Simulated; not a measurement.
# SiSn4: a trial structure relaxed, part 3 of 4

Where does this trial cell of SiSn4 go when cell and atoms are let free, and does the end survive a random kick?

DFT PBE, scalar-relativistic, plane waves, PAW.

## (4) Kick test: the unmoved cell on a coarse mesh

The input, input.yaml:

```yaml
crystal:
  lattice:
    - [-4.1665034176, 4.1665034176, 1.8895383628]
    - [-4.1665034176, -4.1665034176, 1.8895383628]
    - [0.0, 0.0, 7.5581534512]
  atoms:
    - { symbol: Si, position: [0.0, 1.0, 0.25] }
    - { symbol: Si, position: [1.0, 0.0, 0.75] }
    - { symbol: Sn, position: [0.2656447791, 0.2715421792, 0.3657032604] }
    - { symbol: Sn, position: [0.2656447791, 0.2715421792, 0.8657032604] }
    - { symbol: Sn, position: [0.7343552209, 0.7284578208, 0.1342967396] }
    - { symbol: Sn, position: [0.7343552209, 0.7284578208, 0.6342967396] }
    - { symbol: Sn, position: [0.7284578208, 0.2656447791, 0.00147435] }
    - { symbol: Sn, position: [0.7284578208, 0.2656447791, 0.50147435] }
    - { symbol: Sn, position: [0.2715421792, 0.7343552209, 0.49852565] }
    - { symbol: Sn, position: [0.2715421792, 0.7343552209, 0.99852565] }
basis:
  ecutwfc: 420
kpoints:
  mp_grid: { grid: [4, 4, 4] }
hamiltonian:
  xc: pbe
scf:
  occupations: { method: gaussian, width: 0.2 }
  lower_state_search: "off"
output:
  forces: true
  stress: true
  eigenvalues: true
```

Started as:

```console
dft run input.yaml --threads 1 --pin off --max-ram 2560MiB --backend cpu --events-out ev --progress --plain --runs-dir out
```

The program printed (excerpt; [...] marks lines left out):

```text
[...]
SCF converged after 7 iterations
Free energy (F): -49463.606896 eV
[...]
E sigma→0 (E₀):  -49463.575763 eV
Entropy (-TS):   -0.062265 eV (-6.227 meV/atom)
Fermi energy:    9.892134 eV
[...]
--- Forces (eV/Å), atoms counted from 1 ---
  atom   1  Si     0.00000000     0.00000000     0.00000000
  atom   2  Si     0.00000000     0.00000000     0.00000000
  atom   3  Sn     0.06596529     0.00067242    -0.03124210
[...]
  atom   5  Sn    -0.06596529    -0.00067242     0.03124210
  atom   6  Sn    -0.06596529    -0.00067242     0.03124210
  atom   7  Sn     0.00072140     0.05771597     0.00124953
  atom   8  Sn     0.00072140     0.05771597     0.00124953
[...]
--- Stress (GPa, compression-positive) ---
        0.036396      -0.003517      -0.430571
       -0.003517       0.136247       0.007570
       -0.430571       0.007570      -0.441836
  P = ⅓ Tr σ = -0.0897 GPa (-0.897 kbar)
--- Band table (eV; the first three rows and the last of 36) ---
[...]
```

Run time: 26 s. Hardware: 1 thread of Intel Xeon Platinum 8488C (Sapphire Rapids), shared host; peak memory 0.8 GiB.

The cell holds 10 atoms, 2 times the relaxed one.

(Part 3 of 4 ends here.)
